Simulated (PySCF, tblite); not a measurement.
# C₅H₁₅NOSi₂: geometry, infrared bands and NMR shifts, part 2 of 2

tblite 0.8.0 and PySCF 2.14.0. Atoms count from 0. The steps go on from the part before.

## (3) Harmonic vibrations with GFN2-xTB

What the job is given:

```
{"job": {"kind": "ir", "xc": "GFN2-xTB", "basis": "xTB"}, "charge": 0, "multiplicity": 1}
C     -2.938335     0.556330    -0.471454
C     -2.058826    -0.436242    -0.502394
C     -2.503800    -1.856684    -0.319535
Si    -0.210014    -0.161162    -0.821105
C      0.794041    -0.910091     0.609764
Si     2.673123    -0.934584     0.335155
N      3.135068     0.642302    -0.181565
O      0.170441     1.405792    -1.082121
C      0.251440     2.448089    -0.153671
H     -3.994090     0.390427    -0.308421
H     -2.643674     1.581665    -0.619785
H     -2.034338    -2.289445     0.562555
H     -3.584540    -1.925073    -0.209478
H     -2.197138    -2.451604    -1.178531
H      0.162988    -0.668983    -2.142641
H      0.578482    -0.354363     1.523637
H      0.469298    -1.931691     0.796846
H      3.397623    -1.143416     1.594759
H      2.994006    -2.033571    -0.593264
H      2.581841     1.068175    -0.908962
H      4.111510     0.828580    -0.343220
H     -0.696201     2.587072     0.370875
H      0.495367     3.362218    -0.697890
H      1.033992     2.246025     0.581466
```

Output:

```text
mode    cm-1     km/mol
  1      22.4      0.40
  2      54.8      0.46
  3      64.9      0.74
  4      95.4      0.88
  5      98.9      0.29
  6     119.0      4.47
  7     132.7      1.65
  8     146.4      1.20
  9     152.6      2.68
 10     188.3     14.04
 11     232.8      7.68
 12     260.6      8.23
 13     291.6     12.62
 14     328.7      5.30
 15     373.2      9.70
 16     414.2     23.33
 17     490.1     35.75
 18     575.2     17.00
 19     588.4    133.53
 20     611.0     25.41
 21     621.0     98.92
 22     663.4    131.57
 23     681.6     20.12
 24     695.0    146.55
 25     705.8     96.54
 26     724.4     49.56
 27     771.9    193.45
 28     803.2    235.05
 29     826.6    136.95
 30     852.2    290.22
 31     907.5     98.23
 32     908.0    158.70
 33     966.3      7.48
 34    1014.7     14.22
 35    1025.3      6.67
 36    1040.0      0.57
 37    1129.2    122.51
 38    1136.2     50.20
 39    1143.8    132.82
 40    1150.5     47.76
 41    1223.6      6.06
 42    1397.7      1.30
 43    1413.1      2.27
 44    1427.3      2.20
 45    1461.2      0.82
 46    1483.6      6.40
 47    1484.3      2.15
 48    1490.6      1.90
 49    1492.6      2.49
 50    1521.8     49.01
 51    1684.1     11.82
 52    2154.0    386.05
 53    2217.2    308.40
 54    2254.0    364.50
 55    2951.8     28.82
 56    2961.8     20.52
 57    2967.8     48.85
 58    2979.8     33.97
 59    3002.3     28.87
 60    3004.6     36.68
 61    3016.1     39.57
 62    3020.8     32.18
 63    3054.9     78.03
 64    3109.8     43.03
 65    3468.1      3.21
 66    3504.8      1.64
```

The strongest bands and the atoms that carry them (share of the mass-weighted mode):

```
cm⁻¹  km/mol                                  atoms
 695   146.6            H14 33 %, C4 20 %, H15 13 %
 772   193.4            Si3 21 %, C4 17 %, H14 12 %
 803   235.1                     H17 46 %, H18 37 %
 852   290.2  H19 33 %, H20 26 %, N6 12 %, Si5 11 %
 908   158.7   N6 25 %, Si5 22 %, H9 17 %, H10 14 %
2154   386.1                               H18 91 %
2217   308.4                               H17 92 %
2254   364.5                               H14 96 %
```

## (4) Shielding tensors: PBE0/pcSseg-1

The job, as its differences from that of step 3:

```diff
@@ -1,2 +1,2 @@
-{"job": {"kind": "ir", "xc": "GFN2-xTB", "basis": "xTB"}, "charge": 0, "multiplicity": 1}
+{"job": {"kind": "nmr", "xc": "PBE0", "basis": "pcSseg-1"}, "charge": 0, "multiplicity": 1}
 C     -2.938335     0.556330    -0.471454
```

Level: GIAO PBE0/pcSseg-1 NMR shielding, non-relativistic, gas phase.

Output:

```text
coarse grid: 20128 points
cycle   1  E = -907.6718615551  dE =  8.040e-01  |g| = 8.351e-01  |ddm| = 4.310e+00
cycle   2  E = -907.5437800842  dE =  1.281e-01  |g| = 1.169e+00  |ddm| = 1.728e+00
cycle   3  E = -907.8120733147  dE = -2.683e-01  |g| = 1.343e-01  |ddm| = 1.157e+00
cycle   4  E = -907.8152688639  dE = -3.196e-03  |g| = 4.633e-02  |ddm| = 1.380e-01
cycle   5  E = -907.8157406627  dE = -4.718e-04  |g| = 1.269e-02  |ddm| = 4.949e-02
cycle   6  E = -907.8157721253  dE = -3.146e-05  |g| = 5.314e-03  |ddm| = 1.429e-02
cycle   7  E = -907.8157789741  dE = -6.849e-06  |g| = 1.017e-03  |ddm| = 4.790e-03
final grid: 182672 points
cycle   8  E = -907.8764706997  dE = -4.289e-05  |g| = 1.273e-02  |ddm| = 3.036e-02
cycle   9  E = -907.8764440103  dE =  2.669e-05  |g| = 1.735e-02  |ddm| = 2.177e-02
cycle  10  E = -907.8765050596  dE = -6.105e-05  |g| = 1.737e-03  |ddm| = 1.313e-02
cycle  11  E = -907.8765056684  dE = -6.087e-07  |g| = 2.436e-04  |ddm| = 1.608e-03
cycle  12  E = -907.8765056775  dE = -9.135e-09  |g| = 1.126e-04  |ddm| = 2.932e-04
cycle  13  E = -907.8765056800  dE = -2.475e-09  |g| = 3.940e-05  |ddm| = 1.271e-04
cycle  14  E = -907.8765056803  dE = -3.442e-10  |g| = 1.117e-05  |ddm| = 3.973e-05
converged SCF energy = -907.8765056803

GIAO shielding tensors (ppm)
atom      isotropic    diamagn.    paramagn.     s11        s22        s33       span
  0 C       54.955     253.342    -198.387    -58.492     72.266    151.090    209.582
  1 C       32.784     266.655    -233.871    -83.085     14.760    166.678    249.763
  2 C      161.921     247.438     -85.517    147.089    153.215    185.460     38.371
  3 Si     359.605     884.907    -525.302    314.453    354.434    409.928     95.475
  4 C      190.964     264.112     -73.148    181.384    192.311    199.198     17.814
  5 Si     382.606     880.139    -497.533    344.774    370.363    432.680     87.906
  6 N      258.238     318.684     -60.446    221.902    255.940    296.872     74.970
  7 O      323.874     400.207     -76.333    260.635    345.115    365.873    105.238
  8 C      134.367     246.967    -112.600    107.762    111.857    183.483     75.722
  9 H       25.649      30.614      -4.964     22.653     25.032     29.263      6.609
 10 H       25.981      33.640      -7.659     23.211     24.119     30.613      7.402
 11 H       29.869      31.285      -1.416     25.062     30.385     34.161      9.099
 12 H       29.885      29.203       0.682     26.258     28.213     35.183      8.925
 13 H       29.871      29.304       0.567     25.899     28.726     34.988      9.089
 14 H       26.652      32.662      -6.010     23.707     25.094     31.156      7.449
 15 H       31.258      36.769      -5.511     27.810     28.976     36.989      9.179
 16 H       32.109      34.902      -2.792     26.145     30.335     39.848     13.703
 17 H       26.728      28.555      -1.827     23.125     24.712     32.348      9.223
 18 H       26.539      29.198      -2.660     22.698     24.789     32.128      9.430
 19 H       30.796      34.513      -3.717     22.093     28.628     41.665     19.573
 20 H       31.782      28.259       3.523     23.616     26.933     44.797     21.180
 21 H       27.901      32.512      -4.611     22.730     26.829     34.142     11.412
 22 H       27.854      29.261      -1.406     24.088     24.743     34.732     10.643
 23 H       27.471      32.450      -4.979     22.526     28.011     31.876      9.350
```

Wall time 65 s (1 thread of Arm Neoverse V1, shared host); peak memory 1.1 GiB.

Shifts follow as δ = σ(reference) − σ, with reference shieldings (ppm) from runs at the same level and on the same kind of geometry: 1H TMS 31.72, 13C TMS 186.9, 29Si TMS 349.2, 15N NH3 267.7, 17O H2O 336.1. The references are single molecules in the gas phase, so shifts against H2O, NH3, PH3, H3PO4 or CFCl3 are not on the usual liquid scales and can be off by tens of ppm. Atoms listed in one row are averaged.

```
        atoms                              environment  σ (ppm)  δ (ppm)  δ scaled to CDCl3
           C1          fully substituted alkene carbon     32.8    154.1              148.5
           C0                     terminal =CH2 carbon     55.0    132.0              126.9
           C8                methyl carbon bonded to O    134.4     52.6               49.4
           C2                    allylic methyl carbon    161.9     25.0               22.5
           C4                   sp3 CH2 bonded to 2 Si    191.0     -4.0               -5.9
           H9       hydrogen on a terminal =CH2 carbon    25.65     6.07               5.83
          H10       hydrogen on a terminal =CH2 carbon    25.98     5.74               5.51
          H18     hydrogen on a silicon bonded to C, N    26.54     5.18                  –
          H14   hydrogen on a silicon bonded to 2 C, O    26.65     5.06                  –
          H17     hydrogen on a silicon bonded to C, N    26.73     4.99                  –
H21, H22, H23  hydrogen on a methyl carbon bonded to O    27.74     3.97               3.85
H11, H12, H13     hydrogen on an allylic methyl carbon    29.87     1.84               1.84
          H15    hydrogen on an sp3 CH2 bonded to 2 Si    31.26     0.46               0.54
     H19, H20      hydrogen on a nitrogen bonded to Si    31.29     0.43                  –
          H16    hydrogen on an sp3 CH2 bonded to 2 Si    32.11    -0.39              -0.26
          Si3              silicon bonded to 2 C, O, H    359.6    -10.4                  –
          Si5              silicon bonded to C, N, 2 H    382.6    -33.4                  –
           N6               nitrogen bonded to Si, 2 H    258.2      9.5                  –
           O7                   oxygen bonded to C, Si    323.9     12.2                  –
```

The scaled column applies a straight-line fit of computed shieldings to shifts measured in CDCl3 (root-mean-square error 0.16 ppm for H, 1.9 ppm for C).

The run also stored atomic charges by several schemes (e):

```
atoms  Mulliken    IAO  Hirshfeld  ESP fit
   C0     -0.10  -0.31      -0.10    -0.52
   C1     -0.62  -0.26      -0.08     0.03
   C2     -0.20  -0.42      -0.12    -0.39
  Si3      1.08   1.11       0.41     0.72
   C4     -0.91  -0.86      -0.25    -0.66
  Si5      0.76   0.91       0.36     0.74
   N6     -0.64  -0.85      -0.31    -0.98
   O7     -0.66  -0.64      -0.22    -0.45
   C8     -0.03  -0.20      -0.04    -0.10
```

Mayer bond orders: C0–C1 1.99, C1–C2 1.04, C1–Si3 0.81, Si3–C4 0.88, C4–Si5 0.91, Si5–N6 1.04, Si3–O7 0.96, O7–C8 0.89.

## (5) Outcome

This closing draws on all 2 parts.

| quantity | value |
| --- | --- |
| strongest single infrared mode (GFN2-xTB) | 2154 cm⁻¹, 386 km/mol |
| zero-point energy (GFN2-xTB) | 118.3 kcal/mol |
| 13C shifts against TMS (PBE0/pcSseg-1) | 154.1, 132.0, 52.6, 25.0, -4.0 ppm |
| 1H shifts against TMS (PBE0/pcSseg-1, means over atoms taken as alike) | 6.07, 5.74, 5.18, 5.06, 4.99, 3.97, 1.84, 0.46, 0.43, -0.39 ppm |
| 29Si shifts against TMS (PBE0/pcSseg-1) | -10.4, -33.4 ppm |
| 15N shifts against NH3 (PBE0/pcSseg-1) | 9.5 ppm |
| 17O shifts against H2O (PBE0/pcSseg-1) | 12.2 ppm |

**Reading.** Over 296 steps the energy fell by 1.125 eV; of the close pairs, Si3–O7 changed most, 1.708 to 1.633 Å. No mode is imaginary among the 66: a minimum at this level. The strongest single mode, at 2154 cm⁻¹, moves mainly H18. Unscaled tight-binding wavenumbers are off by several per cent, some by more. Its intensities can rank the bands wrongly. The most deshielded carbon is C1 (fully substituted alkene carbon), at 154.1 ppm: the olefinic region. At PBE0/pcSseg-1: The widest tensor belongs to C1: span 250 ppm, with a paramagnetic part of -234 ppm.
